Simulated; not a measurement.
# Ba2As: the cost of one run

Computed with an electronic-structure code (DFT PBEsol, scalar-relativistic, plane waves, PAW, unless a step's input says otherwise).

2 further runs of the same task are left out: 2 set aside as unsound or not needed.

## (1) Starting point

The structure is tetragonal, space group I4/mmm (No. 139). Conventional cell: a = 4.911 Å, b = 4.911 Å, c = 17.770 Å, α = 90.00°, β = 90.00°, γ = 90.00°. Ba (site symmetry mmm) is surrounded by 4 As at 3.39 Å and 4 Ba at 3.47 Å. Around Ba (site symmetry 4mm) lie 5 As at 3.26 to 3.60 Å. As (site symmetry 4mm) has 9 Ba at 3.26 to 3.60 Å in its first shell of neighbours.

Structure file:

```
Ba As
1.0
    -2.45544    2.45544    8.88479
     2.45544   -2.45544    8.88479
     2.45544    2.45544   -8.88479
Ba As
4 2
Cartesian
  0.0000 2.4554 0.0000
  2.4554 0.0000 0.0000
  0.0000 0.0000 5.6031
  0.0000 0.0000 12.1665
  0.0000 0.0000 2.3423
  0.0000 0.0000 15.4273
```

This cell was relaxed beforehand with the same method: volume 35.71 Å³/atom, gap on the mesh none (metal).

## (2) Bands, states and charges

File input.yaml:

```yaml
crystal:
  lattice:
    - [-2.4554388722, 2.4554388722, 8.8847905298]
    - [2.4554388722, -2.4554388722, 8.8847905298]
    - [2.4554388722, 2.4554388722, -8.8847905298]
  atoms:
    - { symbol: Ba, position: [0.5, 0.0, 0.5] }
    - { symbol: Ba, position: [0.0, 0.5, 0.5] }
    - { symbol: Ba, position: [0.3153197797, 0.3153197797, 0.0] }
    - { symbol: Ba, position: [0.6846802203, 0.6846802203, 0.0] }
    - { symbol: As, position: [0.1318137717, 0.1318137717, 0.0] }
    - { symbol: As, position: [0.8681862283, 0.8681862283, 0.0] }
basis:
  ecutwfc: 420
kpoints:
  mp_grid: { grid: [10, 10, 10] }
  band_path:
    path:
      - [[0.0, 0.0, 0.0], [0.0, 0.0, 0.5], [0.25, 0.25, 0.25], [0.0, 0.5, 0.0], [0.0, 0.0, 0.0], [0.5, 0.5, -0.5], [0.26909431, 0.73090569, -0.26909431]]
      - [[-0.26909431, 0.26909431, 0.26909431], [0.0, 0.0, 0.0]]
      - [[0.0, 0.0, 0.5], [-0.03818861, 0.03818861, 0.5]]
      - [[0.5, 0.5, -0.03818861], [0.5, 0.5, -0.5]]
    npoints: 14
hamiltonian:
  xc: pbesol
scf:
  occupations: { method: gaussian, width: 0.1 }
  n_extra_bands: 15
output:
  forces: true
  stress: true
  eigenvalues: true
  populations: true
  dos: { projected: true, de: 0.02, nscf_kmesh: { grid: [15, 15, 15] } }
  bader: true
  write_density: true
  write_potential: true
  elf: true
  volumetric_format: npy
```

Command:

```bash
$ dft run input.yaml --threads 1 --pin off --max-ram 2560MiB --backend cpu --events-out ev --progress --plain --runs-dir out
```

**Question.** How long does this run take on 1 thread of Arm Neoverse V1, shared host, and how much memory does it need?

About 6.1 min, with a peak of 1.8 GiB.
